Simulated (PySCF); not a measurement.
# InCl (SMILES [Cl][In]): SVWN5/def2-TZVPPD (core potential)

Aim: the vertical ionisation energy of InCl at SVWN5/def2-TZVPPD (core potential), from 2 runs. The job is set up through a Python script.

The results are computed with PySCF 2.14.0.

4 further runs of the same task are left out: 4 set aside as unsound or not needed. Runs told in other sessions of the task aren't counted.

**1. Starting point**

InCl: 2 atoms, total charge 0, spin state singlet. SMILES: `[Cl][In]`. The shape comes from GFN2-xTB, which is rough for such elements, and wasn't checked as a minimum.

Bond lengths: Cl1–In2 2.386 Å.

**2. A single-point energy at SVWN5/def2-TZVPPD (core potential)**

Input file input.py:

```python
from pyscf import gto, dft

system = gto.M(
    atom='''
Cl     0.000000     0.000000     0.000000
In     0.000000     0.000000     4.508244
''',
    max_memory=1860,
    spin=0,
    unit='bohr',
    ecp={'In': 'def2-svp'},
    verbose=3,
    basis='def2-tzvppd',
)

mf = dft.RKS(system, xc='svwn')
mf.conv_tol = 1e-10
mf.grids.level = 5
mf.kernel()
if not mf.converged:
    mf = mf.newton().run(mf.mo_coeff, mf.mo_occ)

e_final = mf.e_tot
print('E = %.10f Eh' % e_final)
```

Started as:

```bash
$ OMP_NUM_THREADS=1 python input.py
```

The log of the run:

```text
converged SCF energy = -648.640928513027
E = -648.6409285130 Eh
```

Wall time 6 s (1 thread of Arm Neoverse V2, shared host); peak memory 0.36 GiB.

**3. The doublet cation at the same level**

Input file mol.xyz:

```xyz
2

Cl     0.000000     0.000000     0.000000
In     0.000000     0.000000     2.385660
```

Input file calc.py:

```python
from pyscf import gto, dft

mol = gto.Mole()
mol.atom = 'mol.xyz'
mol.ecp = {'In': 'def2-svp'}
mol.spin = 1
mol.charge = 1
mol.basis = 'def2-tzvppd'
mol.max_memory = 1860
mol.verbose = 3
mol.build()

mf = dft.UKS(mol)
mf.xc = 'svwn'
mf.conv_tol = 1e-10
mf.grids.level = 5
mf.kernel()
if not mf.converged:
    mf = mf.newton().run(mf.mo_coeff, mf.mo_occ)

e_tot = mf.e_tot
print('E = %.10f Eh' % e_tot)
```

Started as:

```bash
$ OMP_NUM_THREADS=1 python calc.py
```

The log of the run:

```text
WARN: HOMO -0.272539042695425 >= LUMO -0.272069324394407

converged SCF energy = -648.282130761614  <S^2> = 0.7517469  2S+1 = 2.0017461
E = -648.2821307616 Eh
```

It took 11 s on 1 thread of Arm Neoverse V2, shared host; peak memory 0.37 GiB.

**4. Results**

At SVWN5/def2-TZVPPD (core potential):

```
                                          quantity          value
                        singlet InCl: total energy  -648.64093 Eh
                       singlet InCl: dipole moment         3.22 D
                         singlet InCl: HOMO energy       -6.56 eV
                         singlet InCl: LUMO energy       -2.67 eV
                       singlet InCl: HOMO–LUMO gap        3.89 eV
                      doublet cation: total energy  -648.28213 Eh
doublet cation: HOMO energy (highest over α and β)      -13.69 eV
 doublet cation: LUMO energy (lowest over α and β)      -13.03 eV
                              doublet cation: ⟨S²⟩          0.752
vertical ionisation energy (to the doublet cation)       9.763 eV
```

**Reading.** Removing an electron at fixed nuclei costs 9.76 eV (942 kJ/mol). The negative HOMO energy of the first species, 6.56 eV, lies 3.21 eV below that difference.
